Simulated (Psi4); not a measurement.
**GaH2O (SMILES [O][GaH2]) at U-wB97X-D/aug-cc-pVDZ (sweep point 6)**

Aim: the vertical ionisation energy of GaH2O at U-wB97X-D/aug-cc-pVDZ (sweep point 6), from 2 runs. 

Program for the calculation: Psi4 1.11.

4 further runs of the same task are left out: 4 set aside as unsound or not needed.

### Step 1. Starting point

GaH2O has 4 atoms, charge 0, and is taken as a doublet. As SMILES, `[O][GaH2]`. The shape is that of a PBE0-D4/def2-TZVP optimisation.

Bond lengths: O1–Ga2 1.794 Å, Ga2–H3 1.556 Å, Ga2–H4 1.556 Å. Angles: O1–Ga2–H3 114.9°, O1–Ga2–H4 114.9°, H3–Ga2–H4 130.2°.

### Step 2. The energy at U-wB97X-D/aug-cc-pVDZ (sweep point 6)

File run.py:

```python
import psi4

psi4.set_memory(1600000000)
psi4.set_num_threads(1)
psi4.set_output_file('output.dat', False)

molecule = psi4.geometry("""
0 2
O     -0.885700    -0.494600     1.322100
Ga     0.078800     0.019500    -0.100900
H     -0.675200    -0.040800    -1.460300
H      1.537600     0.455600     0.218700
symmetry c1
""")

psi4.set_options({
    'basis': 'aug-cc-pVDZ',
    'reference': 'uks',
    'puream': True,
    'scf_type': 'pk',
    'dft_radial_points': 99,
    'dft_spherical_points': 590,
    'maxiter': 150,
})

e, wfn = psi4.energy("WB97X-D", return_wfn=True)
print('E =', round(e, 9))
for k, v in sorted(psi4.core.scalar_variables().items()):
    print(f'{k:45s} {v:18.10f}')
```

Command:

```
$ python run.py
```

output.dat:

```text
[...]
  Running in c1 symmetry.
[...]
  Nuclear repulsion =   97.412422056959187
[...]
  Multiplicity = 2
[...]
  Nalpha       = 21
  Nbeta        = 20
[...]
    Number of basis functions: 77
[...]
   @UKS iter   1: -2000.48743550262361   -3.56754e+00   1.48923e-02 DIIS/ADIIS
[...]
   @UKS iter  10: -2001.21989287307997   -2.17640e-08   4.05965e-07 DIIS
[...]
   @S^2 Observed:                7.555840872E-01
[...]
    Orbital Energies [Eh]
    ---------------------
    Alpha Occupied:
       1A   -372.877556     2A    -46.150540     3A    -40.883306
       4A    -40.879720     5A    -40.879685     6A    -19.317526
       7A     -5.657696     8A     -3.938413     9A     -3.929694
      10A     -3.928135    11A     -1.077504    12A     -0.971928
      13A     -0.970201    14A     -0.967945    15A     -0.966037
      16A     -0.950422    17A     -0.556465    18A     -0.493004
      19A     -0.436246    20A     -0.423787    21A     -0.403559
    Alpha Virtual:
      22A      0.000751    23A      0.032822    24A      0.035523
      25A      0.053268    26A      0.054182    27A      0.063290
[...]
  @UKS Final Energy: -2001.21989287307997
   => Energetics <=
    Nuclear Repulsion Energy =             97.4124220569591870
    One-Electron Energy =               -2981.6495733118372300
    Two-Electron Energy =                 945.5428387500437566
    DFT Exchange-Correlation Energy =     -62.5251603405771803
    Empirical Dispersion Energy =          -0.0004200276685265
    VV10 Nonlocal Energy =                  0.0000000000000000
    Total Energy =                      -2001.2198928730799707
[...]
 Multipole Moments:
 ------------------------------------------------------------------------------------
     Multipole            Electronic (a.u.)      Nuclear  (a.u.)        Total (a.u.)
 ------------------------------------------------------------------------------------
 L = 1.  Multiply by 2.5417464519 to convert [e a0] to [Debye]
 Dipole X            :          0.5865180           -0.1334359            0.4530821
 Dipole Y            :          0.3124559           -0.0709995            0.2414564
 Dipole Z            :         -0.8654086            0.1969126           -0.6684959
 Magnitude           :                                                    0.8428946
[...]
```

Standard output:

```text
E = -2001.219892873
CURRENT ENERGY                                  -2001.2198928731
CURRENT REFERENCE ENERGY                        -2001.2198928731
DD SOLVATION ENERGY                                 0.0000000000
DFT FUNCTIONAL TOTAL ENERGY                     -2001.2194728454
DFT TOTAL ENERGY                                -2001.2198928731
DFT VV10 ENERGY                                     0.0000000000
DFT XC ENERGY                                     -62.5251603406
DISPERSION CORRECTION ENERGY                       -0.0004200277
GRID ELECTRONS ALPHA                               20.9999983118
GRID ELECTRONS BETA                                19.9999984567
GRID ELECTRONS TOTAL                               40.9999967685
NUCLEAR REPULSION ENERGY                           97.4124220570
ONE-ELECTRON ENERGY                             -2981.6495733118
PCM POLARIZATION ENERGY                             0.0000000000
PE ENERGY                                           0.0000000000
SCF ITERATION ENERGY                            -2001.2198928731
SCF ITERATIONS                                     10.0000000000
SCF TOTAL ENERGY                                -2001.2198928731
TWO-ELECTRON ENERGY                               945.5428387500
WB97X-D DISPERSION CORRECTION ENERGY               -0.0004200277
XC GRID RADIAL POINTS                              99.0000000000
XC GRID SPHERICAL POINTS                          590.0000000000
XC GRID TOTAL POINTS                           227640.0000000000
```

Run time: 35 s. Hardware: 1 thread of Intel Xeon Platinum 8259CL at 2.50GHz (Skylake/Cascade Lake), shared host; peak memory 0.99 GiB.

### Step 3. The singlet cation

File gah2o.py:

```python
import psi4

psi4.set_memory(1600000000)
psi4.set_num_threads(1)
psi4.core.set_output_file('output.dat', False)

mol = psi4.geometry("""
1 1
O     -0.885700    -0.494600     1.322100
Ga     0.078800     0.019500    -0.100900
H     -0.675200    -0.040800    -1.460300
H      1.537600     0.455600     0.218700
units angstrom
symmetry c1
""")

psi4.set_options({
    'basis': 'aug-cc-pVDZ',
    'puream': True,
    'scf_type': 'pk',
    'dft_radial_points': 99,
    'dft_spherical_points': 590,
})

e = psi4.energy('wb97x-d')
print('E =', round(e, 9))
for k, v in sorted(psi4.core.scalar_variables().items()):
    print(f'{k:45s} {v:18.10f}')
```

Command:

```
$ python gah2o.py
```

output.dat:

```text
[...]
  Running in c1 symmetry.
[...]
  Nuclear repulsion =   97.412422056959187
[...]
  Multiplicity = 1
[...]
  Nalpha       = 20
  Nbeta        = 20
[...]
    Number of basis functions: 77
[...]
   @RKS iter   1: -1999.93718793551193   -3.01729e+00   1.66730e-02 DIIS/ADIIS
[...]
   @RKS iter   9: -2000.76518836794799   -6.18551e-07   8.23279e-07 DIIS
[...]
    Orbital Energies [Eh]
    ---------------------
    Doubly Occupied:
       1A   -373.172943     2A    -46.444975     3A    -41.177123
       4A    -41.174714     5A    -41.174657     6A    -19.656094
       7A     -5.949213     8A     -4.227549     9A     -4.221408
      10A     -4.221120    11A     -1.354215    12A     -1.262104
      13A     -1.259281    14A     -1.258201    15A     -1.256568
      16A     -1.238590    17A     -0.829994    18A     -0.716877
      19A     -0.709793    20A     -0.700345
[...]
  @RKS Final Energy: -2000.76518836794799
   => Energetics <=
    Nuclear Repulsion Energy =             97.4124220569591870
    One-Electron Energy =               -2969.5314465048563761
    Two-Electron Energy =                 933.6579614788706749
    DFT Exchange-Correlation Energy =     -62.3037053712531161
    Empirical Dispersion Energy =          -0.0004200276685265
    VV10 Nonlocal Energy =                  0.0000000000000000
    Total Energy =                      -2000.7651883679479852
[...]
 Multipole Moments:
 ------------------------------------------------------------------------------------
     Multipole            Electronic (a.u.)      Nuclear  (a.u.)        Total (a.u.)
 ------------------------------------------------------------------------------------
 L = 1.  Multiply by 2.5417464519 to convert [e a0] to [Debye]
 Dipole X            :          0.6348072           -0.1334359            0.5013713
 Dipole Y            :          0.3382173           -0.0709995            0.2672178
 Dipole Z            :         -0.9365183            0.1969126           -0.7396057
 Magnitude           :                                                    0.9326280
[...]
```

On the terminal:

```text
E = -2000.765188368
CURRENT ENERGY                                  -2000.7651883679
CURRENT REFERENCE ENERGY                        -2000.7651883679
DD SOLVATION ENERGY                                 0.0000000000
DFT FUNCTIONAL TOTAL ENERGY                     -2000.7647683403
DFT TOTAL ENERGY                                -2000.7651883679
DFT VV10 ENERGY                                     0.0000000000
DFT XC ENERGY                                     -62.3037053713
DISPERSION CORRECTION ENERGY                       -0.0004200277
GRID ELECTRONS ALPHA                               19.9999993786
GRID ELECTRONS BETA                                19.9999993786
GRID ELECTRONS TOTAL                               39.9999987571
NUCLEAR REPULSION ENERGY                           97.4124220570
ONE-ELECTRON ENERGY                             -2969.5314465049
PCM POLARIZATION ENERGY                             0.0000000000
PE ENERGY                                           0.0000000000
SCF ITERATION ENERGY                            -2000.7651883679
SCF ITERATIONS                                      9.0000000000
SCF TOTAL ENERGY                                -2000.7651883679
TWO-ELECTRON ENERGY                               933.6579614789
WB97X-D DISPERSION CORRECTION ENERGY               -0.0004200277
XC GRID RADIAL POINTS                              99.0000000000
XC GRID SPHERICAL POINTS                          590.0000000000
XC GRID TOTAL POINTS                           227640.0000000000
```

Wall time 29 s (1 thread of Intel Xeon Platinum 8259CL at 2.50GHz (Skylake/Cascade Lake), shared host); peak memory 1 GiB.

### Step 4. Results

At U-wB97X-D/aug-cc-pVDZ (sweep point 6):

| quantity | value |
| --- | --- |
| doublet GaH2O: total energy | -2001.21989 Eh |
| doublet GaH2O: dipole moment | 2.14 D |
| doublet GaH2O: HOMO energy (highest over α and β) | -10.71 eV |
| doublet GaH2O: LUMO energy (lowest over α and β) | -2.11 eV |
| doublet GaH2O: dispersion energy | -1.10 kJ/mol |
| doublet GaH2O: ⟨S²⟩ | 0.756 |
| singlet cation: total energy | -2000.76519 Eh |
| singlet cation: HOMO energy | -19.06 eV |
| singlet cation: LUMO energy | -12.52 eV |
| singlet cation: HOMO–LUMO gap | 6.54 eV |
| singlet cation: dispersion energy | -1.10 kJ/mol |
| vertical ionisation energy (to the singlet cation) | 12.373 eV |

What this shows: Removing an electron at fixed nuclei costs 12.37 eV (1194 kJ/mol). Only the singlet of the ionised species was computed; a triplet could lie lower.
